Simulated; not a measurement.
# Cd: a trial structure relaxed, part 2 of 2

Where does Cd go from the start given, omega type (P6/mmm, No. 191)?

DFT PBEsol, scalar-relativistic, plane waves, PAW. The steps go on from the part before.

## 4. Full relaxation

File input.yaml:

```yaml
crystal:
  lattice:
    - [5.0862652199, 0.0, 0.0]
    - [-2.54313261, 4.4048348909, 0.0]
    - [0.0, 0.0, 2.9033519356]
  atoms:
    - { symbol: Cd, position: [0.0, 0.0, 0.0] }
    - { symbol: Cd, position: [0.3333333333, 0.6666666667, 0.5] }
    - { symbol: Cd, position: [0.6666666667, 0.3333333333, 0.5] }
basis:
  ecutwfc: 420
kpoints:
  mp_grid: { grid: [12, 12, 16] }
hamiltonian:
  xc: pbesol
scf:
  occupations: { method: gaussian, width: 0.1 }
output:
  forces: true
  stress: true
  eigenvalues: true
relax:
  adjacent_minimum: "off"
  f_tol: 0.01
  max_steps: 80
  cell: { stress_tol: 0.05 }
```

What it wrote:

```text
Warning: RAYON_NUM_THREADS=1 ignored (pool sized by the plan → 1); use --threads N
Engine: dft, aarch64-unknown-linux-gnu
Pseudopotentials: kind: paw
Pseudopotential: Cd, paw, valence charge 20, recommended cutoff 420 eV (normal), Cd.paw
Functional definition: PBEsol
  exchange = pbesol_x
  correlation = pbesol_c
Crystal: 3 atoms, lattice volume = 65.047 Å³
Basis set: ecut = 420 eV, 1263 PW (Γ), exchange–correlation on 72×72×40 points (8 copies of the dense FFT grid, shifted against one another)
Bands: 36, of which v1, the nominal top of the filled ones, is band 30 counted from 1 (29 counted from 0)
Symmetry: 24 space group operations
Space group: P6/mmm (ITA 191), of the structure as read, at distance tolerance 4.0e-5 Å
k-points: 171 of 2304
Non-local potential: Cd, projectors of the file, l = 0: 3, l = 1: 2, l = 2: 2, l = 3: 1
PAW form: soft (Blöchl's): semilocal exchange-correlation on the pseudo side does not see the compensation charge
PAW frozen core: Cd, regenerated for the run's functional, and the local potential with it (the file was generated under x = pbe(κ = 0.804, μ = 0.2195149727645171), c = pbe(β = 0.06672455060314922))
PAW one-centre angular grid: Cd, 590 points (default); XC on 64 Gauss nodes
Initial density: superposition of atomic densities (neutral atoms: chi_scale 0, normalization atom), corrected by the library's trained network
Initial wavefunctions: pseudopotential atomic-orbital guess
Functional: x = pbesol(κ = 0.804, μ = 0.12345679012345678), c = pbesol(β = 0.046)
SCF iter   1: F=—  HF=-24551.934360 eV  |F-HF|=—  |Δ(HF+E_count)|=         —  Δρ=5.81e-3  dr2=1.79e-2  ethr=1.77e-3  ⟨swp⟩=5.9  Hψ=22082  notcnv=0  defer=28
preconditioner: auto → Kerker (q_TF=auto, 2.692 Å⁻¹)  [metal: Δε(μ)=0.027 eV  Ē_g=12.762 eV  σ=0.100 eV  W_gap=0.15  n_scr=26 (ndim 8)  ℏωp=27.6 eV  f_vac=0.000  D(μ)=1.04/eV (n_scr^D=6)]
SCF iter   2: F=—  HF=-24551.929557 eV  |F-HF|=—  |Δ(HF+E_count)|=   4.80e-3  Δρ=1.80e-3  dr2=2.04e-3  ethr=2.99e-5  ⟨swp⟩=2.1  Hψ=10038  notcnv=0  defer=29
SCF iter   3: F=—  HF=-24551.928952 eV  |F-HF|=—  |Δ(HF+E_count)|=   6.05e-4  Δρ=6.34e-4  dr2=2.08e-4  ethr=3.40e-6  ⟨swp⟩=2.0  Hψ=8450  notcnv=0  defer=29
SCF iter   4: F=—  HF=-24551.928911 eV  |F-HF|=—  |Δ(HF+E_count)|=   4.17e-5  Δρ=1.19e-4  dr2=9.34e-6  ethr=3.47e-7  ⟨swp⟩=2.2  Hψ=9279  notcnv=0  defer=29
SCF iter   5: F=—  HF=-24551.928923 eV  |F-HF|=—  |Δ(HF+E_count)|=   1.27e-5  Δρ=2.77e-5  dr2=4.70e-7  ethr=1.56e-8  ⟨swp⟩=2.8  Hψ=9121  notcnv=0  defer=29
SCF iter   6: F=-24551.928923 eV  HF=-24551.928923 eV  |F-HF|=1.15e-8  |Δ(HF+E_count)|=   5.23e-8  Δρ=4.33e-6  dr2=2.20e-8  ethr=1.67e-10  ⟨swp⟩=7.7  Hψ=26036  notcnv=0
SCF 1 converged in 6 iterations: F = -24551.928923 eV  dr2 = 2.20e-8
relax step   1: F+E_penalty+E_count = -24551.92892318 eV  Δ(F+E_penalty+E_count) = +0.000e0 eV  max|allowed force component| = 2.082e-17 eV/Å  Δτ_max = 0.0000 Å  P = -0.062 GPa  Ω = 65.047 Å³  (6 SCF iters, dr2 threshold 1.00e-7 eV, accepted)
Crystal: 3 atoms, lattice volume = 64.929 Å³
Initial density: handed on by an earlier stage of this run
Initial wavefunctions: those handed on with the density
iter 1 solved again at ethr=7.04e-8 eV; its pass at ethr=3.10e-3 eV (dr2=4.22e-5 eV) is discarded
SCF iter   1: F=—  HF=-24551.929465 eV  |F-HF|=—  |Δ(HF+E_count)|=         —  Δρ=1.65e-4  dr2=1.94e-5  ethr=7.04e-8  ⟨swp⟩=2.0  Hψ=26799  notcnv=0
preconditioner: auto → Kerker (q_TF=auto, 2.693 Å⁻¹)  [metal: Δε(μ)=0.014 eV  Ē_g=12.838 eV  σ=0.100 eV  W_gap=0.08  n_scr=26 (ndim 8)  ℏωp=27.6 eV  f_vac=0.000  D(μ)=1.00/eV (n_scr^D=6)]
SCF iter   2: F=—  HF=-24551.929467 eV  |F-HF|=—  |Δ(HF+E_count)|=   1.60e-6  Δρ=1.08e-4  dr2=8.76e-6  ethr=3.23e-8  ⟨swp⟩=1.0  Hψ=6156  notcnv=0
SCF iter   3: F=—  HF=-24551.929466 eV  |F-HF|=—  |Δ(HF+E_count)|=   1.37e-6  Δρ=2.85e-5  dr2=6.52e-7  ethr=1.46e-8  ⟨swp⟩=1.0  Hψ=6159  notcnv=0
SCF iter   4: F=-24551.929465 eV  HF=-24551.929465 eV  |F-HF|=2.16e-8  |Δ(HF+E_count)|=   2.02e-7  Δρ=7.23e-6  dr2=3.28e-8  ethr=2.72e-10  ⟨swp⟩=5.1  Hψ=23073  notcnv=0
SCF 2 converged in 4 iterations: F = -24551.929465 eV  dr2 = 3.28e-8
relax step   2: F+E_penalty+E_count = -24551.92946539 eV  Δ(F+E_penalty+E_count) = -5.422e-4 eV  max|allowed force component| = 1.850e-17 eV/Å  Δτ_max = 0.0000 Å  P = +0.004 GPa  Ω = 64.929 Å³  energy of the carried Pulay correction = +2.709e-5 eV  (4 SCF iters, dr2 threshold 1.63e-7 eV, accepted)
Crystal: 3 atoms, lattice volume = 65.120 Å³
iter 1 solved again at ethr=2.75e-7 eV; its pass at ethr=3.10e-3 eV (dr2=1.65e-4 eV) is discarded
SCF iter   1: F=—  HF=-24551.929646 eV  |F-HF|=—  |Δ(HF+E_count)|=         —  Δρ=4.72e-4  dr2=1.48e-4  ethr=2.75e-7  ⟨swp⟩=2.1  Hψ=31685  notcnv=0
preconditioner: auto → Kerker (q_TF=auto, 2.691 Å⁻¹)  [metal: Δε(μ)=0.035 eV  Ē_g=12.825 eV  σ=0.100 eV  W_gap=0.19  n_scr=26 (ndim 8)  ℏωp=27.6 eV  f_vac=0.000  D(μ)=1.09/eV (n_scr^D=6)]
SCF iter   2: F=—  HF=-24551.929632 eV  |F-HF|=—  |Δ(HF+E_count)|=   1.44e-5  Δρ=3.00e-4  dr2=6.58e-5  ethr=2.47e-7  ⟨swp⟩=1.0  Hψ=6156  notcnv=0
SCF iter   3: F=—  HF=-24551.929617 eV  |F-HF|=—  |Δ(HF+E_count)|=   1.46e-5  Δρ=6.92e-5  dr2=4.48e-6  ethr=1.10e-7  ⟨swp⟩=1.0  Hψ=6158  notcnv=0
SCF iter   4: F=—  HF=-24551.929616 eV  |F-HF|=—  |Δ(HF+E_count)|=   8.94e-7  Δρ=1.74e-5  dr2=1.89e-7  ethr=7.46e-9  ⟨swp⟩=2.1  Hψ=9177  notcnv=0
SCF iter   5: F=-24551.929616 eV  HF=-24551.929616 eV  |F-HF|=2.47e-9  |Δ(HF+E_count)|=   5.37e-8  Δρ=4.28e-6  dr2=7.07e-9  ethr=2.14e-10  ⟨swp⟩=4.3  Hψ=19160  notcnv=0
SCF 3 converged in 5 iterations: F = -24551.929616 eV  dr2 = 7.07e-9
relax step   3: F+E_penalty+E_count = -24551.92961642 eV  Δ(F+E_penalty+E_count) = -1.510e-4 eV  max|allowed force component| = 7.710e-18 eV/Å  Δτ_max = 0.0000 Å  P = -0.197 GPa  Ω = 65.120 Å³  energy of the carried Pulay correction = -2.840e-5 eV  (5 SCF iters, dr2 threshold 1.29e-7 eV, accepted)
Crystal: 3 atoms, lattice volume = 64.745 Å³
iter 1 solved again at ethr=3.69e-8 eV; its pass at ethr=3.10e-3 eV (dr2=2.21e-5 eV) is discarded
SCF iter   1: F=—  HF=-24551.929875 eV  |F-HF|=—  |Δ(HF+E_count)|=         —  Δρ=3.22e-4  dr2=7.72e-5  ethr=3.69e-8  ⟨swp⟩=2.8  Hψ=27191  notcnv=0
eigensolver tolerance schedule calibrated: the retry pair's looser diagonalisation under-reported the residual by θ = 0.71 (0.14/decade); ethr = c·dr2/N_el runs at the constant in force after the calibration composes with the one it found (an armed cap, an earlier calibration), c = 4.8e-2
preconditioner: auto → Kerker (q_TF=auto, 2.694 Å⁻¹)  [metal: Δε(μ)=0.032 eV  Ē_g=12.851 eV  σ=0.100 eV  W_gap=0.18  n_scr=26 (ndim 8)  ℏωp=27.7 eV  f_vac=0.000  D(μ)=1.07/eV (n_scr^D=6)]
SCF iter   2: F=—  HF=-24551.929858 eV  |F-HF|=—  |Δ(HF+E_count)|=   1.72e-5  Δρ=1.42e-4  dr2=1.72e-5  ethr=3.69e-8  ⟨swp⟩=2.0  Hψ=9206  notcnv=0
SCF iter   3: F=—  HF=-24551.929852 eV  |F-HF|=—  |Δ(HF+E_count)|=   5.56e-6  Δρ=5.25e-5  dr2=1.91e-6  ethr=1.37e-8  ⟨swp⟩=2.1  Hψ=8872  notcnv=0
SCF iter   4: F=-24551.929852 eV  HF=-24551.929852 eV  |F-HF|=8.23e-9  |Δ(HF+E_count)|=   3.12e-7  Δρ=1.34e-5  dr2=7.22e-8  ethr=1.50e-10  ⟨swp⟩=2.3  Hψ=21351  notcnv=0
SCF 4 converged in 4 iterations: F = -24551.929852 eV  dr2 = 7.22e-8
relax step   4: F+E_penalty+E_count = -24551.92985168 eV  Δ(F+E_penalty+E_count) = -2.353e-4 eV  max|allowed force component| = 1.773e-17 eV/Å  Δτ_max = 0.0000 Å  P = +0.105 GPa  Ω = 64.745 Å³  energy of the carried Pulay correction = +6.677e-5 eV  (4 SCF iters, dr2 threshold 1.89e-7 eV, accepted)
Crystal: 3 atoms, lattice volume = 64.879 Å³
iter 1 solved again at ethr=1.24e-8 eV; its pass at ethr=3.10e-3 eV (dr2=7.45e-6 eV) is discarded
SCF iter   1: F=—  HF=-24551.929879 eV  |F-HF|=—  |Δ(HF+E_count)|=         —  Δρ=1.26e-4  dr2=1.15e-5  ethr=1.24e-8  ⟨swp⟩=2.7  Hψ=27246  notcnv=0
preconditioner: auto → Kerker (q_TF=auto, 2.693 Å⁻¹)  [metal: Δε(μ)=0.030 eV  Ē_g=12.846 eV  σ=0.100 eV  W_gap=0.17  n_scr=26 (ndim 8)  ℏωp=27.7 eV  f_vac=0.000  D(μ)=1.04/eV (n_scr^D=6)]
SCF iter   2: F=—  HF=-24551.929880 eV  |F-HF|=—  |Δ(HF+E_count)|=   5.64e-7  Δρ=6.04e-5  dr2=3.05e-6  ethr=1.24e-8  ⟨swp⟩=2.0  Hψ=8674  notcnv=0
SCF iter   3: F=—  HF=-24551.929879 eV  |F-HF|=—  |Δ(HF+E_count)|=   8.24e-7  Δρ=2.24e-5  dr2=4.25e-7  ethr=5.08e-9  ⟨swp⟩=2.3  Hψ=8922  notcnv=0
SCF iter   4: F=-24551.929879 eV  HF=-24551.929879 eV  |F-HF|=9.99e-9  |Δ(HF+E_count)|=   8.18e-8  Δρ=5.76e-6  dr2=1.95e-8  ethr=6.36e-11  ⟨swp⟩=2.9  Hψ=21737  notcnv=0
SCF 5 converged in 4 iterations: F = -24551.929879 eV  dr2 = 1.95e-8
relax step   5: F+E_penalty+E_count = -24551.92987881 eV  Δ(F+E_penalty+E_count) = -2.713e-5 eV  max|allowed force component| = 6.168e-18 eV/Å  Δτ_max = 0.0000 Å  P = +0.002 GPa  Ω = 64.879 Å³  energy of the carried Pulay correction = +3.397e-5 eV  (4 SCF iters, dr2 threshold 3.82e-8 eV, accepted)
Initial wavefunctions: pseudopotential atomic-orbital guess (no wavefunctions were taken with the density)
iter 1 solved again at ethr=3.20e-9 eV; its pass at ethr=3.10e-3 eV (dr2=1.92e-6 eV) is discarded
SCF iter   1: F=—  HF=-24551.929836 eV  |F-HF|=—  |Δ(HF+E_count)|=         —  Δρ=1.92e-5  dr2=5.42e-8  ethr=3.20e-9  ⟨swp⟩=3.9  Hψ=38186  notcnv=0
preconditioner: auto → Kerker (q_TF=auto, 2.693 Å⁻¹)  [metal: Δε(μ)=0.030 eV  Ē_g=12.844 eV  σ=0.100 eV  W_gap=0.17  n_scr=26 (ndim 8)  ℏωp=27.7 eV  f_vac=0.000  D(μ)=1.04/eV (n_scr^D=6)]
SCF iter   2: F=—  HF=-24551.929840 eV  |F-HF|=—  |Δ(HF+E_count)|=   3.26e-6  Δρ=1.04e-5  dr2=1.92e-8  ethr=9.04e-11  ⟨swp⟩=1.0  Hψ=6156  notcnv=0
SCF iter   3: F=—  HF=-24551.929840 eV  |F-HF|=—  |Δ(HF+E_count)|=   9.15e-9  Δρ=1.03e-6  dr2=7.78e-10  ethr=3.20e-11  ⟨swp⟩=2.3  Hψ=10023  notcnv=0
SCF iter   4: F=—  HF=-24551.929840 eV  |F-HF|=—  |Δ(HF+E_count)|=  7.28e-11  Δρ=5.09e-7  dr2=1.37e-10  ethr=1.30e-12  ⟨swp⟩=2.0  Hψ=9099  notcnv=0
SCF iter   5: F=-24551.929840 eV  HF=-24551.929840 eV  |F-HF|=3.64e-12  |Δ(HF+E_count)|=  4.00e-11  Δρ=1.03e-7  dr2=4.91e-12  ethr=1.00e-12  ⟨swp⟩=5.2  Hψ=25637  notcnv=0
SCF 6 converged in 5 iterations: F = -24551.929840 eV  dr2 = 4.91e-12
relax step   6: F+E_penalty+E_count = -24551.92983974 eV  Δ(F+E_penalty+E_count) = +3.907e-5 eV  max|allowed force component| = 5.782e-18 eV/Å  Δτ_max = 0.0000 Å  P = +0.002 GPa  Ω = 64.879 Å³  stress off target by 8.57e-3 GPa  SCF on the basis re-selected at this cell (its energy is not comparable with the rows above)  (5 SCF iters)
basis re-selected at this cell: Δ(F+E_penalty+E_count) = +3.907e-5 eV, ΔP = +0.000 GPa vs the last step (what re-selecting the basis moved, of the pressure what is left beyond the Pulay correction that the steps carried, after the strain that the cell walked since its last selection, with what the two solves' SCF thresholds leave and, on support functions, any second-order correction that the steps lacked; it is no measure of the basis error at this ecutwfc). This SCF's stress stands 8.57e-3 GPa from its target on what of the cell is left free (relax.cell.stress_tol is 5.00e-2 GPa) and its largest allowed force component is 5.78e-18 eV/Å (relax.f_tol is 1.00e-2 eV/Å): within both
SCF converged after 5 iterations
Free energy (F): -24551.929840 eV
Harris-Foulkes:  -24551.929840 eV  (|F-HF|=3.64e-12)
Internal energy: -24551.924630 eV  (E = F + TS)
E sigma→0 (E₀):  -24551.927235 eV
Entropy (-TS):   -0.005209 eV (-1.736 meV/atom)
Fermi energy:    14.482825 eV
--- Per-component energies (eV) ---
  E_band       = -1189.271478
  E_kinetic    = 1515.139945
  E_local      = -8800.566762  (includes V_loc(G=0)·N_el)
  E_nonlocal   = 105.655481
  E_hartree    = 4134.513394
  E_xc         = -527.578871
  E_vxc        = -664.727116  (∫ρ·V_xc dr)
  E_paw        = -12038.112613  (= ΣΔE_a)
  E_vpaw       = -1613.799926  (= ΣTr[D̂ρ^β])
  E_aug_tail   = 0.000038  (compensation charges beyond the density's cutoff)
  E_ewald      = -8942.001122
  E_core_change = 1.025879  (= ΣΔE_core)
  E_smearing   = -0.005209  (= −TS)
  E_closure    = -0.000000  (closes the sum)
  Σ components = -24551.929840   (vs F -24551.929840, Δ=0.00e0)
--- Forces (eV/Å), atoms counted from 1 ---
  atom   1  Cd     0.00000000     0.00000000     0.00000000
  atom   2  Cd     0.00000000     0.00000000     0.00000000
  atom   3  Cd    -0.00000000     0.00000000     0.00000000
  max |Σ_I F_I| component: 8.41e-30 eV/Å
--- Stress (GPa, compression-positive) ---
        0.006871      -0.000000       0.000000
        0.000000       0.006871       0.000000
        0.000000       0.000000      -0.008570
  P = ⅓ Tr σ = 0.0017 GPa (0.017 kbar)
--- Band table (eV; the first three rows and the last of 171) ---
  k-point 0: bands = ["-88.4292", "-88.4249", "-88.4101", "-49.5238", "-49.5238", "-49.4985", "-49.4985", "-49.4876", "-49.4826", "-49.4826", "-49.4817", "-49.4751", "4.5398", "5.0319", "5.0531", "5.3494", "5.3494", "5.5054", "5.5054", "5.5055", "5.5055", "5.5582", "5.7827", "5.7827", "5.7943", "5.7943", "6.2240", "6.2240", "14.5194", "14.7159", "15.1208", "15.1208", "15.1378", "15.1378", "23.3344", "27.7980"]
  k-point 1: bands = ["-88.4291", "-88.4248", "-88.4100", "-49.5237", "-49.5237", "-49.4982", "-49.4982", "-49.4893", "-49.4834", "-49.4826", "-49.4826", "-49.4768", "4.5803", "5.0791", "5.1043", "5.3475", "5.3475", "5.4703", "5.4703", "5.4767", "5.4767", "5.6287", "5.7977", "5.7977", "5.8012", "5.8012", "6.2087", "6.2087", "14.5663", "14.7635", "15.2025", "15.2025", "15.2296", "15.2296", "22.4800", "28.7175"]
  k-point 2: bands = ["-88.4288", "-88.4245", "-88.4097", "-49.5233", "-49.5233", "-49.4974", "-49.4974", "-49.4941", "-49.4882", "-49.4827", "-49.4827", "-49.4818", "4.6941", "5.1986", "5.2520", "5.3157", "5.3157", "5.4008", "5.4008", "5.4126", "5.4126", "5.7979", "5.7979", "5.8391", "5.8391", "5.8601", "6.1703", "6.1703", "14.7108", "14.9092", "15.4415", "15.4415", "15.4996", "15.4996", "20.8237", "28.6875"]
  k-point 170: bands = ["-88.4244", "-88.4244", "-88.4075", "-49.5293", "-49.5293", "-49.5285", "-49.5150", "-49.5043", "-49.5043", "-49.4857", "-49.4852", "-49.4852", "4.7516", "5.0344", "5.1000", "5.1000", "5.1937", "5.1937", "5.4063", "5.4063", "5.6571", "5.7067", "5.7067", "6.2222", "6.2748", "6.3948", "6.3948", "12.9849", "13.9183", "13.9183", "14.0097", "14.0097", "14.7345", "21.0215", "21.9958", "21.9958"]
--- Relaxed structure (5 steps of the walk, 5 accepted, 1 SCFs on fresh bases) ---
  F+E_penalty+E_count = -24551.92983974 eV   max|allowed force component| = 5.782e-18 eV/Å   (the final SCF, on the basis selected at the relaxed cell)
  cell:  # Å, volume = 64.8788 Å³
    - [5.058101461095913, 2.8707743183589893e-11, 0.0]
    - [-2.529050730572818, 4.380444360213893, 0.0]
    - [0.0, 0.0, 2.9281743746287394]
  atoms:
    - { symbol: Cd, position: [1.9295844376898157e-35, -2.4290605818044736e-36, 0.0] }
    - { symbol: Cd, position: [0.33333333333333326, 0.6666666666666666, 0.49999999999999994] }
    - { symbol: Cd, position: [0.6666666666666665, 0.3333333333333333, 0.49999999999999994] }
```

Run time: 99 s. Hardware: 1 thread of an Arm CPU, shared host; peak memory 0.52 GiB.

Relaxation path:

| step | E - E(step 1) (eV/cell) | largest force component (eV/Å) | pressure (GPa) | volume (Å³) |
| --- | --- | --- | --- | --- |
| 1 | 0.0000 | 0.0000 | -0.06 | 65.05 |
| 2 | -0.0005 | 0.0000 | 0.00 | 64.93 |
| 3 | -0.0007 | 0.0000 | -0.20 | 65.12 |
| 4 | -0.0009 | 0.0000 | 0.10 | 64.74 |
| 5 | -0.0010 | 0.0000 | 0.00 | 64.88 |
| 6 | -0.0009 | 0.0000 | 0.00 | 64.88 |

Step 1 is the start. Step 6 repeats the geometry before it on a plane-wave basis chosen anew for that cell, so its energy need not be comparable with the rows above.

|  | before | after | change |
| --- | --- | --- | --- |
| a (Å) | 5.086 | 5.058 | -0.6 % |
| b (Å) | 5.086 | 5.058 | -0.6 % |
| c (Å) | 2.903 | 2.928 | +0.9 % |
| volume (Å³/atom) | 21.68 | 21.63 | -0.3 % |
| shortest distance (Å) | 2.903 | 2.920 | +0.6 % |
| space group (0.01 Å) | P6/mmm | P6/mmm | same |

The run keeps the 24 symmetry operations of the start, so it could not have lowered the symmetry.

## 5. Results

The summary covers parts 1 to 2. Changes of volume or cell count from the first structure of part 1.

```
       quantity                                                                       value
           cell  a = 5.058 Å, b = 5.058 Å, c = 2.928 Å, α = 90.00°, β = 90.00°, γ = 120.00°
    space group                                                            P6/mmm (No. 191)
         volume                                                               21.63 Å³/atom
gap on the mesh                                                                none (metal)
```

**Reading.** The space group stayed P6/mmm, and from the first guess the volume went from 25.10 to 21.63 Å³/atom.
